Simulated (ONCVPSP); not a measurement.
# Pseudopotential generation for Zn: ONCV, PBE

Task: generate the file, and judge it by its errors in other configurations, its logarithmic derivatives, its ghosts and its cutoff.

Program: ONCVPSP 4.0.1.1 (patched build). Reference atom: PBE, scalar-relativistic, spherical and spin-unpolarised. All values are calculated.

## Step 1: Settings

Typed settings, in words:

```json
{
  "element": "zinc (Zn, Z = 30)",
  "type": "optimised norm-conserving Vanderbilt (ONCV)",
  "frozen core": "[Ne]",
  "valence charge": "20",
  "reference configuration": "3s2 3p6 3d10 4s2",
  "partial waves": "3s+4s: rc 1.20 bohr, ncon 4, nbas 7, qcut 8.3 1/bohr, 2 projectors; 3p: rc 0.90 bohr, ncon 4, nbas 8, qcut 14.3 1/bohr, 3 projectors, debl 0.7 Ha; 3d: rc 1.40 bohr, ncon 3, nbas 8, qcut 9.3 1/bohr, 2 projectors, debl 2 Ha; f scattering state at 0.19 Ha: rc 1.15 bohr, ncon 3, nbas 8, qcut 9.2 1/bohr, 2 projectors, debl 0.8 Ha",
  "local potential": "polynomial inside 0.65 bohr (lpopt 3, dvloc0 2 Ha)",
  "core correction": "Teter function, fcfact 5.5, rcfact 1.05"
}
```

The nodes and maxima of the atom's own shells, from an earlier all-electron run, set the scale for the radii.

All-electron outer shells of the reference configuration (PBE, scalar-relativistic, ld1.x):

| shell | level (eV) | outermost node (bohr) | outermost maximum (bohr) |
| --- | --- | --- | --- |
| 2p | -1004.03 | – | 0.15 |
| 3s | -129.23 | 0.28 | 0.59 |
| 3p | -83.40 | 0.25 | 0.59 |
| 3d | -10.14 | – | 0.57 |
| 4s | -5.98 | 0.85 | 2.09 |
| 4p | -1.12 | 0.92 | 3.08 |

## Step 2: Generation

Zn.dat

```
# ATOM AND REFERENCE CONFIGURATION
# atsym  z   nc   nv     iexc    psfile
  Zn 30.00    3    4        4      upf
#
#   n    l    f
    1    0    2.00
    2    0    2.00
    2    1    6.00
    3    0    2.00
    3    1    6.00
    3    2   10.00
    4    0    2.00
#
# PSEUDOPOTENTIAL AND OPTIMIZATION
# lmax
    3
#
#   l,   rc,      ep,       ncon, nbas, qcut
    0    1.20    0.00    4    7    8.30
    1    0.90    0.00    4    8   14.30
    2    1.40    0.00    3    8    9.30
    3    1.15    0.19    3    8    9.20
#
# LOCAL POTENTIAL
# lloc, lpopt,  rc(5),   dvloc0
    4    3    0.65    2.00
#
# VANDERBILT-KLEINMAN-BYLANDER PROJECTORs
# l, nproj, debl
    0    2    1.80
    1    3    0.70
    2    2    2.00
    3    2    0.80
#
# MODEL CORE CHARGE
# icmod, fcfact, rcfact
    3    5.50    1.05
#
# LOG DERIVATIVE ANALYSIS
# epsh1, epsh2, depsh
   -6.00    5.00    0.04
#
# OUTPUT GRID
# rlmax, drl
    6.00    0.01
#
# TEST CONFIGURATIONS
# ncnf
    4
# nvcnf
#   n    l    f
    4
    3    0    2.00
    3    1    6.00
    3    2   10.00
    4    0    1.00
#
    4
    3    0    2.00
    3    1    6.00
    3    2   10.00
    4    0    0.00
#
    4
    3    0    2.00
    3    1    6.00
    3    2    9.00
    4    0    0.00
#
    5
    3    0    2.00
    3    1    6.00
    3    2   10.00
    4    0    0.00
    4    1    2.00
#
```

The run is started by

```bash
$ oncvpsp.x < Zn.dat > Zn.out
```

Output in Zn.out (without the consistency checks and plot data):

```text
ONCVPSP  (Optimized Norm-Conservinng Vanderbilt PSeudopotential)
scalar-relativistic version 4.0.1.1, modified

#   n    l    f        energy (Ha)
    1    0    2.00    -3.5006446E+02
    2    0    2.00    -4.2567923E+01
    2    1    6.00    -3.6897366E+01
    3    0    2.00    -4.7492011E+00
    3    1    6.00    -3.0649849E+00
    3    2   10.00    -3.7265387E-01
    4    0    2.00    -2.1971926E-01

Reference configufation results
  iterations    29
  all-electron total energy (Ha)   -1.79601874D+03

Begin loop to  construct optimized pseudo wave functions
and semi-local pseudopoentials for all angular momenta

Calculating optimized projector #   1

 for l=   0

    Fraction of norm inside rc  0.960905
    Optimizing pswf for qcut=   8.29 a_B^-1,  ecut=  34.37 Ha
    Residual kinetic energy error=  8.39D-05 Ha

    Energy error per electron        Cutoff
         Ha          eV             Ha
         0.01000     0.27211       13.41
         0.00100     0.02721       17.71
         0.00010     0.00272       33.68
         0.00001     0.00027       85.17

Calculating optimized projector #   2

 for l=   0

    Fraction of norm inside rc  0.042470
    Optimizing pswf for qcut=   8.29 a_B^-1,  ecut=  34.37 Ha
    Residual kinetic energy error=  9.46D-05 Ha

    Energy error per electron        Cutoff
         Ha          eV             Ha
         0.01000     0.27211       10.00
         0.00100     0.02721       15.00
         0.00010     0.00272       34.13
         0.00001     0.00027       98.05

WARNING wellstate: negative energy specified for n= 4 l=  1
WARNING scattering state with energy  0.25000000
WARNING will be used for the first projector

   Wellstate for l =  1  n =  4
     eigenvalue =   0.2500
     asymptotic potential =   0.7500
     half-point radius =  3.1473

   Wellstate for l =  1  n =  5
     eigenvalue =   0.9500
     asymptotic potential =   1.4500
     half-point radius =  4.3107

Calculating optimized projector #   1

 for l=   1

    Fraction of norm inside rc  0.774389
    Optimizing pswf for qcut=  14.30 a_B^-1,  ecut= 102.21 Ha
    Residual kinetic energy error=  1.26D-06 Ha

    Energy error per electron        Cutoff
         Ha          eV             Ha
         0.01000     0.27211       38.47
         0.00100     0.02721       47.31
         0.00010     0.00272       57.67
         0.00001     0.00027       88.12

Calculating optimized projector #   2

 for l=   1

    Fraction of norm inside rc  0.035479
    Optimizing pswf for qcut=  14.30 a_B^-1,  ecut= 102.21 Ha
    Residual kinetic energy error=  3.77D-07 Ha

    Energy error per electron        Cutoff
         Ha          eV             Ha
         0.01000     0.27211       28.28
         0.00100     0.02721       39.48
         0.00010     0.00272       48.45
         0.00001     0.00027       77.21

Calculating optimized projector #   3

 for l=   1

    Fraction of norm inside rc  0.022778
    Optimizing pswf for qcut=  14.30 a_B^-1,  ecut= 102.21 Ha
    Residual kinetic energy error=  3.32D-07 Ha

    Energy error per electron        Cutoff
         Ha          eV             Ha
         0.01000     0.27211       27.15
         0.00100     0.02721       38.37
         0.00010     0.00272       47.48
         0.00001     0.00027       75.02

   Wellstate for l =  2  n =  5
     eigenvalue =   1.6273
     asymptotic potential =   2.1273
     half-point radius =  3.9960

Calculating optimized projector #   1

 for l=   2

    Fraction of norm inside rc  0.850583
    Optimizing pswf for qcut=   9.30 a_B^-1,  ecut=  43.27 Ha
    Residual kinetic energy error=  2.62D-04 Ha

    Energy error per electron        Cutoff
         Ha          eV             Ha
         0.01000     0.27211       34.67
         0.00100     0.02721       39.91
         0.00010     0.00272       88.13
         0.00001     0.00027      218.85

Calculating optimized projector #   2

 for l=   2

    Fraction of norm inside rc  0.064775
    Optimizing pswf for qcut=   9.30 a_B^-1,  ecut=  43.27 Ha
    Residual kinetic energy error=  3.45D-04 Ha

    Energy error per electron        Cutoff
         Ha          eV             Ha
         0.01000     0.27211       33.40
         0.00100     0.02721       40.29
         0.00010     0.00272       62.44
         0.00001     0.00027      164.55

   Wellstate for l =  3  n =  4
     eigenvalue =   0.1900
     asymptotic potential =   0.6900
     half-point radius = 15.4970

   Wellstate for l =  3  n =  5
     eigenvalue =   0.9900
     asymptotic potential =   1.4900
     half-point radius =  6.7079

Calculating optimized projector #   1

 for l=   3

    Fraction of norm inside rc  0.000006
    Optimizing pswf for qcut=   9.19 a_B^-1,  ecut=  42.23 Ha
    Residual kinetic energy error=  3.50D-09 Ha

    Energy error per electron        Cutoff
         Ha          eV             Ha
         0.01000     0.27211        0.34
         0.00100     0.02721        0.68
         0.00010     0.00272        1.65
         0.00001     0.00027        4.80

Calculating optimized projector #   2

 for l=   3

    Fraction of norm inside rc  0.001407
    Optimizing pswf for qcut=   9.19 a_B^-1,  ecut=  42.23 Ha
    Residual kinetic energy error=  1.24D-06 Ha

    Energy error per electron        Cutoff
         Ha          eV             Ha
         0.01000     0.27211        2.98
         0.00100     0.02721        9.22
         0.00010     0.00272       21.73
         0.00001     0.00027       33.57

Construct Vanderbilt / Kleinmman-Bylander projectors

B matrix Hermiticity error, ll=   0
   1   2    5.5180E-04

  Orthonormal projector coefficients  1.5715E+01  3.1416E+00

B matrix Hermiticity error, ll=   1
   1   2    4.5005E-04
   1   3   -4.5489E-04
   2   3    2.2571E-05

  Orthonormal projector coefficients  2.8540E+01  7.2368E+00  1.6406E+00

B matrix Hermiticity error, ll=   2
   1   2   -2.0152E-04

  Orthonormal projector coefficients -5.9476E+00 -4.3810E+00

B matrix Hermiticity error, ll=   3
   1   2    1.2243E-08

  Orthonormal projector coefficients -1.7492E+01 -7.0587E+00

Model core correction analysis
  based on d2Exc/dn_idn_j

d2excae - all-electron derivatives

   -4.422430D-02   -4.108143D-02   -3.009841D-02   -1.791750D-03
   -4.108160D-02   -3.956075D-02   -2.971718D-02   -2.123797D-03
   -3.009875D-02   -2.971738D-02   -2.747084D-02   -6.134413D-03
   -1.791628D-03   -2.123548D-03   -6.133193D-03   -3.284590D-02

d2excps - pseudofunction derivatives with no core correction

   -6.072122D-02   -4.548166D-02   -2.637437D-02   -3.006866D-03
   -4.548384D-02   -4.320521D-02   -2.860897D-02   -2.451951D-03
   -2.637434D-02   -2.860913D-02   -2.840603D-02   -5.746624D-03
   -3.007759D-03   -2.451738D-03   -5.745402D-03   -3.282300D-02

rms 2nd derivative error    4.734941E-03

rmatch, rhocmatch    0.3528   66.3314

Teter function model core charge with specified parameters

d2excps - pseudofunction derivatives with core correction

   -4.828942D-02   -4.365629D-02   -2.647918D-02   -2.248607D-03
   -4.365645D-02   -4.272646D-02   -2.868601D-02   -2.339142D-03
   -2.647938D-02   -2.868619D-02   -2.843818D-02   -5.751448D-03
   -2.248525D-03   -2.338921D-03   -5.750226D-03   -3.277676D-02

rms 2nd derivative error    2.089796E-03

Pseudoatom total energy -215.627331

Diagnostic tests using Vanderbilt-Kleinman-Bylander pseudopotentials
  1 or more projectors used as specified by nproj input data

   l    rcore       rmatch      e in        delta e   norm test  slope test

   0   1.2024657   1.2389752  -4.7492011   0.0000093   1.0002622   1.0002381
   0   1.2024657   1.2389752  -0.2197193   0.0000064   1.0000469   1.0000371

   1   0.9023388   0.9297357  -3.0649849  -0.0000259   1.0002268   1.0002757
   1   0.9023388   0.9297357   0.2500000   0.0000725   1.0005206   1.0005206
   1   0.9023388   0.9297357   0.9500000   0.0000947   1.0005661   1.0005661

   2   1.4048184   1.4474718  -0.3726539  -0.0001713   0.9999912   0.9998285
   2   1.4048184   1.4474718   1.6273461  -0.0002469   1.0004281   1.0004281

   3   1.1531527   1.1881649   0.1900000  -0.0002404   1.0000774   1.0000774
   3   1.1531527   1.1881649   0.9900000  -0.0002287   1.0000904   1.0000904

 Testing for bound ghosts
   n   l    E NL Schr. Eq   E Basis Diag.   E Cutoff

   1   0       -4.749192       -4.749183    131.65
   2   0       -0.219713       -0.057693    131.65

   2   1       -3.065011       -3.064330    485.57

   3   2       -0.372825       -0.371232    174.80

 Testing for highly-localized positive-energy ghosts
       l    <radius>/rc     E Basis Diag.   E Cutoff

Test configuration 0

   n   l     f        eae           eps        diff
   1   0  2.0000 -350.06445616
   2   0  2.0000  -42.56792348
   2   1  6.0000  -36.89736575
   3   0  2.0000   -4.74920109   -4.74919178    9.31D-06
   3   1  6.0000   -3.06498485   -3.06501071   -2.59D-05
   3   2 10.0000   -0.37265387   -0.37282521   -1.71D-04
   4   0  2.0000   -0.21971926   -0.21971290    6.35D-06

    Total energies and differences
      AE_ref= -1.79601874D+03  AE_tst= -1.79601874D+03  dif=  0.00D+00
      PS_ref= -2.15627331D+02  PS_tst= -2.15627331D+02  dif=  0.00D+00
      PSP excitation error=  0.00D+00

Test configuration 1

   n   l     f        eae           eps        diff
   1   0  2.0000 -350.42135238
   2   0  2.0000  -42.91734076
   2   1  6.0000  -37.24740084
   3   0  2.0000   -5.10449800   -5.10588747   -1.39D-03
   3   1  6.0000   -3.42081080   -3.42146288   -6.52D-04
   3   2 10.0000   -0.72618666   -0.72750050   -1.31D-03
   4   0  1.0000   -0.51441851   -0.51421544    2.03D-04

    Total energies and differences
      AE_ref= -1.79601874D+03  AE_tst= -1.79565534D+03  dif=  3.63D-01
      PS_ref= -2.15627331D+02  PS_tst= -2.15263987D+02  dif=  3.63D-01
      PSP excitation error=  5.77D-05

Test configuration 2

   n   l     f        eae           eps        diff
   1   0  2.0000 -350.83756540
   2   0  2.0000  -43.32207430
   2   1  6.0000  -37.65307431
   3   0  2.0000   -5.51656336   -5.52068659   -4.12D-03
   3   1  6.0000   -3.83325218   -3.83536967   -2.12D-03
   3   2 10.0000   -1.13393886   -1.13716624   -3.23D-03

    Total energies and differences
      AE_ref= -1.79601874D+03  AE_tst= -1.79497759D+03  dif=  1.04D+00
      PS_ref= -2.15627331D+02  PS_tst= -2.14586472D+02  dif=  1.04D+00
      PSP excitation error=  2.95D-04

Test configuration 3

   n   l     f        eae           eps        diff
   1   0  2.0000 -351.62881192
   2   0  2.0000  -44.13272502
   2   1  6.0000  -38.46184034
   3   0  2.0000   -6.28704514   -6.28720757   -1.62D-04
   3   1  6.0000   -4.59603184   -4.59508988    9.42D-04
   3   2  9.0000   -1.86385530   -1.85663325    7.22D-03

    Total energies and differences
      AE_ref= -1.79601874D+03  AE_tst= -1.79348800D+03  dif=  2.53D+00
      PS_ref= -2.15627331D+02  PS_tst= -2.13097532D+02  dif=  2.53D+00
      PSP excitation error=  9.43D-04

Test configuration 4

   n   l     f        eae           eps        diff
   1   0  2.0000 -350.21604895
   2   0  2.0000  -42.71095893
   2   1  6.0000  -37.04090446
   3   0  2.0000   -4.90057080   -4.90311924   -2.55D-03
   3   1  6.0000   -3.21675514   -3.21799952   -1.24D-03
   3   2 10.0000   -0.52061130   -0.52237556   -1.76D-03
   4   1  2.0000   -0.10519490   -0.10515498    3.99D-05

    Total energies and differences
      AE_ref= -1.79601874D+03  AE_tst= -1.79563073D+03  dif=  3.88D-01
      PS_ref= -2.15627331D+02  PS_tst= -2.15239332D+02  dif=  3.88D-01
      PSP excitation error=  1.83D-05
```

Wall time 8.8 s (1 thread of Neoverse-N1, shared host).

The projector energies used in the p channel were -3.065, 0.250, 0.950 Ha; the program set a typed value aside.

All-electron and pseudo partial waves u(r) = r·R(r), from the program's wave files:

| r (bohr) | 3d AE | 3d PS | 3p AE | 3p PS |
| --- | --- | --- | --- | --- |
| 0.070 | 0.0546 | 0.0041 | -0.5139 | 0.0488 |
| 0.140 | 0.2421 | 0.0312 | -0.6454 | 0.1865 |
| 0.210 | 0.4785 | 0.0984 | -0.2864 | 0.3891 |
| 0.280 | 0.6925 | 0.2133 | 0.2236 | 0.6236 |
| 0.350 | 0.8546 | 0.3714 | 0.6776 | 0.8534 |
| 0.420 | 0.9609 | 0.5585 | 1.0015 | 1.0464 |
| 0.490 | 1.0177 | 0.7527 | 1.1906 | 1.1809 |
| 0.560 | 1.0359 | 0.9299 | 1.2695 | 1.2490 |
| 0.630 | 1.0261 | 1.0683 | 1.2679 | 1.2538 |
| 0.700 | 0.9977 | 1.1536 | 1.2140 | 1.2079 |
| 0.770 | 0.9577 | 1.1809 | 1.1291 | 1.1275 |
| 0.840 | 0.9111 | 1.1546 | 1.0286 | 1.0283 |
| 0.910 | 0.8613 | 1.0875 | 0.9229 | 0.9227 |
| 0.980 | 0.8107 | 0.9949 | 0.8187 | 0.8185 |
| 1.050 | 0.7606 | 0.8927 | 0.7198 | 0.7196 |
| 1.120 | 0.7121 | 0.7937 | 0.6286 | 0.6284 |
| 1.190 | 0.6658 | 0.7067 | 0.5459 | 0.5457 |
| 1.260 | 0.6218 | 0.6363 | 0.4720 | 0.4719 |
| 1.330 | 0.5804 | 0.5826 | 0.4066 | 0.4065 |
| 1.400 | 0.5416 | 0.5416 | 0.3493 | 0.3492 |
| 1.470 | 0.5053 | 0.5053 | 0.2994 | 0.2993 |
| 1.540 | 0.4714 | 0.4714 | 0.2560 | 0.2559 |
| 1.610 | 0.4398 | 0.4398 | 0.2186 | 0.2185 |
| 1.680 | 0.4105 | 0.4105 | 0.1863 | 0.1863 |
| 1.750 | 0.3832 | 0.3832 | 0.1586 | 0.1586 |
| 1.820 | 0.3578 | 0.3578 | 0.1349 | 0.1349 |

Densities times 4π (e/bohr³); a dash where the program caps the true core:

```csv
r (bohr),pseudo valence,true core,model core
0.070,27.86,–,325.7
0.210,45,–,127.6
0.350,64.44,69.82,15.71
0.490,70.57,5.177,0.2166
0.630,59.87,0.3577,0.007185
0.770,40.3,0.02444,0.0001652
0.910,22.33,0.001683,8.908e-06
1.050,10.93,0.0001182,1.782e-05
1.190,5.281,8.494e-06,0
1.330,2.837,6.15e-07,0
1.470,1.741,0,0
1.610,1.143,0,0
1.750,0.7925,0,0
```

## Step 3: The configuration tests of the same run

The tests as a table, with energies relative to 3s2 3p6 3d10 4s2.

```tsv
valence configuration	charge	ΔE all-electron (eV)	error AE − PS (meV)
3s2 3p6 3d10 4s1	+1	9.889	+1.6
3s2 3p6 3d10 4s0	+2	28.331	+8.0
3s2 3p6 3d9 4s0	+3	68.865	+26
3s2 3p6 3d10 4s0 4p2	0	10.558	+0.5
```

## Step 4: Does it scatter like the atom?

Taken from the files of the generation run. The phase is arctan(r·R′/R) of the radial function R, unwrapped, with energies in Ha. A pole is an energy at which the radial function vanishes at the test radius. The pseudo phase is shifted by a multiple of π to meet the all-electron one at the reference energy. Levels narrower than the energy grid can be missing from the poles. The last column is the largest difference on the grid between −0.5 and +0.5 Ha.

| channel | radius (bohr) | reference (Ha) | poles AE | poles PS | window around the reference with phases within 0.05 rad (Ha) | largest difference near zero (rad) |
| --- | --- | --- | --- | --- | --- | --- |
| s | 1.22 | -0.22 | -4.18 | -4.18 | the whole range | 0.000 |
| p | 0.91 | -3.06 | 0.09 | 0.09 | the whole range | 0.000 |
| d | 1.42 | -0.37 | 0.14 | 0.14 | the whole range | 0.000 |
| f | 1.17 | 0.19 | none | none | the whole range | 0.000 |

Phases (rad) along the scan:

```csv
E (Ha),d AE,d PS,f AE,f PS
-5.96,1.320,1.319,1.316,1.316
-5.40,1.304,1.304,1.306,1.306
-4.84,1.285,1.284,1.294,1.294
-4.28,1.261,1.261,1.282,1.281
-3.72,1.231,1.230,1.267,1.267
-3.16,1.189,1.188,1.250,1.250
-2.60,1.127,1.126,1.231,1.231
-2.04,1.023,1.022,1.209,1.209
-1.48,0.796,0.795,1.182,1.182
-0.92,0.034,0.032,1.150,1.150
-0.36,-1.193,-1.193,1.110,1.110
0.20,-1.600,-1.600,1.060,1.060
0.76,-1.797,-1.798,0.994,0.994
1.32,-1.975,-1.975,0.907,0.907
1.88,-2.220,-2.221,0.785,0.785
2.44,-2.664,-2.665,0.610,0.609
3.00,-3.374,-3.377,0.355,0.355
3.56,-3.941,-3.944,0.011,0.011
4.12,-4.231,-4.234,-0.370,-0.371
4.68,-4.388,-4.390,-0.698,-0.699
```

## Step 5: Plane-wave cutoff and ghosts

Read off the output, the cutoffs (Ha) at which the residual kinetic energy of the hardest occupied pseudo-wave falls to 1 and 0.1 mHa per electron: 47 Ha and 88 Ha.

The program's own ghost test: no bound ghost flagged; no localised positive-energy state flagged.

Cutoff (Ha) at which the first wave of each channel reaches a given error (Ha per electron):

| error | s | p | d | f |
| --- | --- | --- | --- | --- |
| 1.0e-02 | 13.4 | 38.5 | 34.7 | 0.3 |
| 3.2e-03 | 15.3 | 43.2 | 37.4 | 0.5 |
| 1.0e-03 | 17.7 | 47.3 | 39.9 | 0.7 |
| 3.2e-04 | 28.4 | 51.7 | 43.6 | 1.0 |
| 1.0e-04 | 33.7 | 57.7 | 88.1 | 1.7 |
| 3.2e-05 | 70.0 | 79.3 | 143.5 | 2.7 |
| 1.0e-05 | 85.2 | 88.1 | 218.8 | 4.8 |

## Step 6: Summary of results

| quantity | value |
| --- | --- |
| cutoffs for 1 and 0.1 mHa per electron, occupied waves | 47 Ha and 88 Ha |
| bound ghosts | none found |
| GHOST(+) flags | none at low energy |
| largest test error (AE − PS) | +26 meV, for 3s2 3p6 3d9 4s0 |
| largest phase difference near zero energy, channels read | 0.000 rad |
| rms error of d²Exc/dn², without and with the model core | 4.73 and 2.09 mHa |
| projector energies reset by the program | p: -3.065, 0.250, 0.950 Ha |

**Reading.** The worst unpolarised test, 3s2 3p6 3d9 4s0, is off by 26 meV on 68.9 eV; by total energies transferability rates as fair. That test lies far up in energy; among those under 40 eV, nearer to bonding, the largest error is 8.0 meV. By its cutoff, 47 Ha for the looser tolerance, it is hard. At the looser tolerance the 3p wave is the slowest; 3d needs 40 Ha. The program's ghost test flags no bound state. Near zero energy the phases of the channels with partial waves agree within 0.001 rad.
